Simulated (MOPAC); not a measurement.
# AM1 run of MgSiH4SO (SMILES [SiH3][O][Mg][SH]), part 2 of 2

MOPAC 23.2.5.

**3. The doublet cation: the energy at AM1**

Input file job.mop:

```
AM1 DISP UHF CHARGE=1 1SCF THREADS=1 AUX(PRECISION=6)
H4MgOSSi, AM1

Si     0.231888 1     1.739660 1    -0.524464 1
O      0.186463 1     0.116425 1     0.026988 1
Mg     0.155730 1    -1.435999 1     0.559749 1
S     -0.057159 1    -3.560872 1     1.215377 1
H      0.000900 1     1.785600 1    -1.962362 1
H     -0.800967 1     2.523077 1     0.140719 1
H      1.531099 1     2.332650 1    -0.236763 1
H     -1.289800 1    -3.605266 1     0.702042 1
```

Launch:

```sh
$ mopac job.mop
```

job.out:

```text
MOPAC v23.2.5
AM1 CALCULATION RESULTS

 *  AM1        - The AM1 Hamiltonian to be used
 *  UHF        - UNRESTRICTED HARTREE-FOCK CALCULATION
 *
 *
 *
 *                 CHARGE ON SYSTEM = +1
 *
 *
 *
 *  1SCF       - DO 1 SCF AND THEN STOP
 *  THREADS=1  - MULTI-THREADING NOT USED
 *  AUX        - OUTPUT AUXILIARY INFORMATION
 *  DISP       - PRINT DISPERSION AND HYDROGEN BOND ENERGIES
AM1 DISP UHF CHARGE=1 1SCF THREADS=1 AUX(PRECISION=6)
 H4MgOSSi, AM1

   ATOM   CHEMICAL          X               Y               Z
  NUMBER   SYMBOL      (ANGSTROMS)     (ANGSTROMS)     (ANGSTROMS)

     1      Si          0.23188800  *   1.73966000  *  -0.52446400  *
     2       O          0.18646300  *   0.11642500  *   0.02698800  *
     3      Mg          0.15573000  *  -1.43599900  *   0.55974900  *
     4       S         -0.05715900  *  -3.56087200  *   1.21537700  *
     5       H          0.00090000  *   1.78560000  *  -1.96236200  *
     6       H         -0.80096700  *   2.52307700  *   0.14071900  *
     7       H          1.53109900  *   2.33265000  *  -0.23676300  *
     8       H         -1.28980000  *  -3.60526600  *   0.70204200  *

          CARTESIAN COORDINATES

    NO.       ATOM           X           Y           Z

     1        Si          0.2319      1.7397     -0.5245
     2         O          0.1865      0.1164      0.0270
     3        Mg          0.1557     -1.4360      0.5597
     4         S         -0.0572     -3.5609      1.2154
     5         H          0.0009      1.7856     -1.9624
     6         H         -0.8010      2.5231      0.1407
     7         H          1.5311      2.3327     -0.2368
     8         H         -1.2898     -3.6053      0.7020

           Empirical Formula: H4 O Si Mg S  =     8 atoms

      MOLECULAR POINT GROUP   :   Cs

          UHF CALCULATION, NO. OF ALPHA ELECTRONS =   11
                           NO. OF BETA  ELECTRONS =   10

 -------------------------------------------------------------------------------
 AM1 DISP UHF CHARGE=1 1SCF THREADS=1 AUX(PRECISION=6)
 H4MgOSSi, AM1

     1SCF WAS SPECIFIED, SO BFGS WAS NOT USED
     SCF FIELD WAS ACHIEVED

                              AM1 CALCULATION

          FINAL HEAT OF FORMATION =        111.85850 KCAL/MOL =     468.01595 KJ/MOL

          TOTAL ENERGY            =     -15472.27590 KCAL/MOL = ELECTRONIC ENERGY + CORE-CORE REPULSION
          ENERGY OF ATOMS         =      15584.13439 KCAL/MOL
                              SUM =        111.85850 KCAL/MOL
          DISPERSION ENERGY       =          0.00000 KCAL/MOL
                              SUM =        111.85850 KCAL/MOL = FINAL HEAT OF FORMATION

          TOTAL ENERGY            =       -670.94138 EV
          ELECTRONIC ENERGY       =      -1567.55189 EV
          CORE-CORE REPULSION     =        896.61050 EV
          COSMO AREA              =        145.94 SQUARE ANGSTROMS
          COSMO VOLUME            =        131.35 CUBIC ANGSTROMS

          IONIZATION POTENTIAL    =         13.988646 EV
          ALPHA SOMO LUMO (EV)    =        -14.070 -6.571
          BETA  SOMO LUMO (EV)    =        -13.989 -8.711
          NO. OF ALPHA ELECTRONS  =         11
          NO. OF BETA  ELECTRONS  =         10
          MOLECULAR WEIGHT        =        104.4815         POINT GROUP:  Cs

          MOLECULAR DIMENSIONS (Angstroms)

            Atom       Atom       Distance
            H     8    H     7     6.64061
            S     4    H     5     3.32791
            H     5    H     6     2.20231

          SCF CALCULATIONS        =          1

          WALL-CLOCK TIME         =      0.016 SECONDS
          COMPUTATION TIME        =      0.010 SECONDS

   ATOM   CHEMICAL          X               Y               Z
  NUMBER   SYMBOL      (ANGSTROMS)     (ANGSTROMS)     (ANGSTROMS)

     1      Si          0.23188800  *   1.73966000  *  -0.52446400  *
     2       O          0.18646300  *   0.11642500  *   0.02698800  *
     3      Mg          0.15573000  *  -1.43599900  *   0.55974900  *
     4       S         -0.05715900  *  -3.56087200  *   1.21537700  *
     5       H          0.00090000  *   1.78560000  *  -1.96236200  *
     6       H         -0.80096700  *   2.52307700  *   0.14071900  *
     7       H          1.53109900  *   2.33265000  *  -0.23676300  *
     8       H         -1.28980000  *  -3.60526600  *   0.70204200  *

                             CARTESIAN COORDINATES

   1   Si        0.231888000     1.739660000    -0.524464000
   2    O        0.186463000     0.116425000     0.026988000
   3   Mg        0.155730000    -1.435999000     0.559749000
   4    S       -0.057159000    -3.560872000     1.215377000
   5    H        0.000900000     1.785600000    -1.962362000
   6    H       -0.800967000     2.523077000     0.140719000
   7    H        1.531099000     2.332650000    -0.236763000
   8    H       -1.289800000    -3.605266000     0.702042000

           Empirical Formula: H4 O Si Mg S  =     8 atoms

      MOLECULAR POINT GROUP   :   Cs

          ALPHA EIGENVALUES
 -38.55946 -26.12302 -20.52918 -20.02575 -18.80429 -18.01704 -17.31086 -17.30721
 -17.17246 -14.09467 -14.07047  -6.57119  -4.96531  -1.76561  -1.75551  -1.71664
  -0.73081  -0.72764  -0.70602   1.13296

           BETA EIGENVALUES
 -38.39060 -24.44203 -20.04927 -19.09145 -17.30927 -17.19041 -17.15414 -16.53155
 -14.04957 -13.98865  -8.71072  -6.16274  -4.63399  -1.75305  -1.68922  -1.66499
  -0.72157  -0.70618  -0.69700   1.14634

              NET ATOMIC CHARGES AND DIPOLE CONTRIBUTIONS

  ATOM NO.   TYPE          CHARGE      No. of ELECS.   s-Pop       p-Pop
    1         Si           1.127916        2.8721     0.81943     2.05265
    2          O          -0.817610        6.8176     1.76963     5.04797
    3         Mg           0.835188        1.1648     0.41951     0.74530
    4          S           0.448904        5.5511     1.90511     3.64598
    5          H          -0.221129        1.2211     1.22113
    6          H          -0.220836        1.2208     1.22084
    7          H          -0.220493        1.2205     1.22049
    8          H           0.068059        0.9319     0.93194
 DIPOLE           X         Y         Z       TOTAL
 POINT-CHG.    -0.669    -8.312     2.637     8.747
 HYBRID        -0.677     0.776    -0.563     1.173
 SUM           -1.346    -7.537     2.075     7.932

          ATOMIC ORBITAL ELECTRON POPULATIONS

     Atom    s        px        py        pz
    1 Si   0.81943   0.77691   0.52886   0.74688
    2  O   1.76963   1.81211   1.48439   1.75148
    3 Mg   0.41951   0.17257   0.37558   0.19715
    4  S   1.90511   1.09646   1.49336   1.05616
    5  H   1.22113
    6  H   1.22084
    7  H   1.22049
    8  H   0.93194

                    (SZ)    =    0.500000
                    (S**2)  =    0.775704

          ATOMIC ORBITAL SPIN POPULATIONS

    Atom   Total    s     px     py     pz
         Atomic
    1 Si -0.0065 -0.001 -0.001 -0.002 -0.002
    2  O  0.0505  0.002  0.008  0.007  0.034
    3 Mg -0.1206 -0.069 -0.004 -0.035 -0.013
    4  S  1.1662  0.014  0.214  0.179  0.759
    5  H  0.0038  0.004
    6  H  0.0041  0.004
    7  H  0.0001  0.000
    8  H -0.0978 -0.098

 *                    *
 * JOB ENDED NORMALLY *
 *                    *

 TOTAL JOB TIME:             0.02 SECONDS

 == MOPAC DONE ==
```

Run time: 0.04 s. Hardware: 1 thread of Arm Neoverse V1, shared host.

**4. What came out**

What follows sums up all 2 parts.

Level: AM1.

```
                                          quantity                  value
                     run 2, AM1: heat of formation         -94.6 kcal/mol
            run 2, AM1: lowest harmonic wavenumber  128i cm⁻¹ (imaginary)
           run 2, AM1: highest harmonic wavenumber              2257 cm⁻¹
                      doublet cation: total energy           -24.65664 Eh
        doublet cation: HOMO energy (over α and β)              -13.99 eV
        doublet cation: LUMO energy (over α and β)               -8.71 eV
                 doublet cation: heat of formation         111.9 kcal/mol
                              doublet cation: ⟨S²⟩                  0.776
vertical ionisation energy (to the doublet cation)               8.952 eV
```

What this shows: The vertical ionisation energy comes to 8.95 eV (206 kcal/mol). 2 modes are imaginary (lowest 128i cm⁻¹): a higher-order saddle point.
